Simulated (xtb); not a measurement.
# CH5BN2 (SMILES N#C[BH2-][NH3+]) at GFN2-xTB, part 2 of 2

xtb 6.7.1. The steps go on from the part before.

### Step 3. The B atom: the energy at GFN2-xTB

struc.tmol

```
$coord
      0.000000000000      0.000000000000      0.000000000000  b
$end
```

On the command line:

```
$ xtb --sp --gfn2 --uhf 1 -P 1 -- struc.tmol > run.log
```

The log of the run:

```text
* xtb version 6.7.1
   ID    Z sym.   atoms
    1    5 b      1

           -------------------------------------------------
          |                Calculation Setup                |
           -------------------------------------------------

          program call               : xtb --sp --gfn2 --uhf 1 -P 1 -- struc.tmol
          coordinate file            : struc.tmol
          omp threads                :                     1

           -------------------------------------------------
          |                 G F N 2 - x T B                 |
           -------------------------------------------------

      * Hamiltonian:
        H0-scaling (s, p, d)           1.850000    2.230000    2.230000
        zeta-weighting                 0.500000
      * Dispersion:
        s8                             2.700000
        a1                             0.520000
        a2                             5.000000
        s9                             5.000000
      * Repulsion:
        kExp                           1.500000    1.000000
        rExp                           1.000000
      * Coulomb:
        alpha                          2.000000
        third order                    shell-resolved
        anisotropic                    true
        a3                             3.000000
        a5                             4.000000
        cn-shift                       1.200000
        cn-exp                         4.000000
        max-rad                        5.000000

          ...................................................
          :                      SETUP                      :
          :.................................................:
          :  # basis functions                   4          :
          :  # atomic orbitals                   4          :
          :  # shells                            2          :
          :  # electrons                         3          :
          :  max. iterations                   250          :
          :  Hamiltonian                  GFN2-xTB          :
          :  restarted?                      false          :
          :  GBSA solvation                  false          :
          :  PC potential                    false          :
          :  electronic temp.          300.0000000     K    :
          :  accuracy                    1.0000000          :
          :  -> integral cutoff          0.2500000E+02      :
          :  -> integral neglect         0.1000000E-07      :
          :  -> SCF convergence          0.1000000E-05 Eh   :
          :  -> wf. convergence          0.1000000E-03 e    :
          :  Broyden damping             0.4000000          :
          :  net charge                          0          :
          :  unpaired electrons                  1          :
          ...................................................

 iter      E             dE          RMSdq      gap      omega  full diag
   1     -0.9524366 -0.952437E+00  0.913E-14    0.00       0.0  T
   2     -0.9524366  0.000000E+00  0.730E-14    0.00       0.0  T
   3     -0.9524366  0.000000E+00  0.562E-14    0.00       0.0  T

   *** convergence criteria satisfied after 3 iterations ***

         #    Occupation            Energy/Eh            Energy/eV
      -------------------------------------------------------------
         1        2.0000           -0.3389896              -9.2244
         2        0.3333           -0.2726433              -7.4190 (HOMO)
         3        0.3333           -0.2726433              -7.4190 (LUMO)
         4        0.3333           -0.2726433              -7.4190
      -------------------------------------------------------------
                  HL-Gap            0.0000000 Eh            0.0000 eV
             Fermi-level           -0.2897902 Eh           -7.8856 eV

 SCC (total)                   0 d,  0 h,  0 min,  0.001 sec
 SCC setup                      ...        0 min,  0.000 sec (  7.986%)
 Dispersion                     ...        0 min,  0.000 sec (  2.278%)
 classical contributions        ...        0 min,  0.000 sec (  0.470%)
 integral evaluation            ...        0 min,  0.000 sec (  5.542%)
 iterations                     ...        0 min,  0.001 sec ( 72.418%)
 molecular gradient             ...        0 min,  0.000 sec (  5.610%)
 printout                       ...        0 min,  0.000 sec (  4.831%)

         :::::::::::::::::::::::::::::::::::::::::::::::::::::
         ::                     SUMMARY                     ::
         :::::::::::::::::::::::::::::::::::::::::::::::::::::
         :: total energy              -0.952436614164 Eh    ::
         :: gradient norm              0.000000000000 Eh/a0 ::
         :: HOMO-LUMO gap              0.000000000000 eV    ::
         ::.................................................::
         :: SCC energy                -0.952436614164 Eh    ::
         :: -> isotropic ES            0.000000000000 Eh    ::
         :: -> anisotropic ES          0.000000000000 Eh    ::
         :: -> anisotropic XC          0.000000000000 Eh    ::
         :: -> dispersion              0.000000000000 Eh    ::
         :: repulsion energy           0.000000000000 Eh    ::
         :: add. restraining           0.000000000000 Eh    ::
         :: total charge              -0.000000000000 e     ::
         :::::::::::::::::::::::::::::::::::::::::::::::::::::

           -------------------------------------------------
          |                Property Printout                |
           -------------------------------------------------

    * Orbital Energies and Occupations

         #    Occupation            Energy/Eh            Energy/eV
      -------------------------------------------------------------
         1        2.0000           -0.3389896              -9.2244
         2        0.3333           -0.2726433              -7.4190 (HOMO)
         3        0.3333           -0.2726433              -7.4190 (LUMO)
         4        0.3333           -0.2726433              -7.4190
      -------------------------------------------------------------
                  HL-Gap            0.0000000 Eh            0.0000 eV
             Fermi-level           -0.2897902 Eh           -7.8856 eV

     #   Z          covCN         q      C6AA      α(0)
     1   5 b        0.000    -0.000   108.208    22.098

 Mol. C6AA /au·bohr⁶  :        108.208418
 Mol. C8AA /au·bohr⁸  :       4311.715477
 Mol. α(0) /au        :         22.097810

Wiberg/Mayer (AO) data.
largest (>0.10) Wiberg bond orders for each atom

 ---------------------------------------------------------------------------
     #   Z sym  total        # sym  WBO       # sym  WBO       # sym  WBO
 ---------------------------------------------------------------------------
     1   5 b    0.000
 ---------------------------------------------------------------------------

molecular dipole:
                 x           y           z       tot (Debye)
 q only:        0.000       0.000       0.000
   full:        0.000       0.000       0.000       0.000
molecular quadrupole (traceless):
                xx          xy          yy          xz          yz          zz
 q only:        0.000       0.000       0.000       0.000       0.000       0.000
  q+dip:        0.000       0.000       0.000       0.000       0.000       0.000
   full:        0.000       0.000       0.000       0.000       0.000       0.000

           -------------------------------------------------
          | TOTAL ENERGY               -0.952436614164 Eh   |
          | GRADIENT NORM               0.000000000000 Eh/α |
          | HOMO-LUMO GAP               0.000000000000 eV   |
           -------------------------------------------------

------------------------------------------------------------------------
------------------------------------------------------------------------
 total:
 * wall-time:     0 d,  0 h,  0 min,  0.011 sec
 *  cpu-time:     0 d,  0 h,  0 min,  0.011 sec
 * ratio c/w:     1.000 speedup
 SCF:
 * wall-time:     0 d,  0 h,  0 min,  0.001 sec
 *  cpu-time:     0 d,  0 h,  0 min,  0.001 sec
 * ratio c/w:     0.998 speedup
```

Standard error:

```text
normal termination of xtb
```

It took 0.047 s on 1 thread of Intel Xeon Platinum 8375C at 2.90GHz (Ice Lake), shared host.

### Step 4. The C atom: the energy at GFN2-xTB

mol.xyz

```xyz
1
start
C      0.00000000     0.00000000     0.00000000
```

Run the same way, it converges to -1.79330 Eh (log not shown).

### Step 5. The H atom: a single-point energy at GFN2-xTB

struc.tmol

```
$coord
      0.000000000000      0.000000000000      0.000000000000  h
$end
```

Run the same way, it converges to -0.39348 Eh (log not shown).

### Step 6. The N atom: the energy at GFN2-xTB

mol.coord

```
$coord
      0.000000000000      0.000000000000      0.000000000000  n
$end
```

Run the same way, it converges to -2.60582 Eh (log not shown).

### Step 7. Results

The summary covers parts 1 to 2.

Level: GFN2-xTB.

| quantity | value |
| --- | --- |
| molecule: total energy | -11.72189 Eh |
| molecule: dipole moment | 7.84 D |
| molecule: HOMO energy | -9.84 eV |
| molecule: LUMO energy | -4.73 eV |
| molecule: HOMO–LUMO gap | 5.10 eV |
| molecule: dispersion energy | -10.28 kJ/mol |
| molecule: largest force on an atom | 0.027 eV/Å |
| molecule: mean polarisability (D4 model) | 44.3 bohr³ |
| B atom: total energy | -0.95244 Eh |
| B atom: dipole moment | 0.00 D |
| B atom: HOMO energy (partly filled) | -7.42 eV |
| B atom: LUMO energy | -7.42 eV |
| B atom: mean polarisability (D4 model) | 22.1 bohr³ |
| C atom: total energy | -1.79330 Eh |
| C atom: dipole moment | 0.00 D |
| C atom: HOMO energy (partly filled) | -12.88 eV |
| C atom: LUMO energy | -12.88 eV |
| C atom: mean polarisability (D4 model) | 12.3 bohr³ |
| H atom: total energy | -0.39348 Eh |
| H atom: dipole moment | 0.00 D |
| H atom: HOMO energy (partly filled) | -10.71 eV |
| H atom: mean polarisability (D4 model) | 5.0 bohr³ |
| N atom: total energy | -2.60582 Eh |
| N atom: dipole moment | 0.00 D |
| N atom: HOMO energy (partly filled) | -12.67 eV |
| N atom: mean polarisability (D4 model) | 7.5 bohr³ |
| electronic atomisation energy | 48.901 eV |

The method runs without spin polarisation, so open shells lack the exchange term that lowers high spin: such energies come out too high. Taking the molecule apart into free atoms costs 48.90 eV (4718 kJ/mol), before zero-point energy and without spin-orbit coupling. Tight-binding and semi-empirical models aren't fitted to free atoms, so this value can be far from the true one. Mulliken charges (molecule) run from -0.30 on N1 to +0.21 on H7.
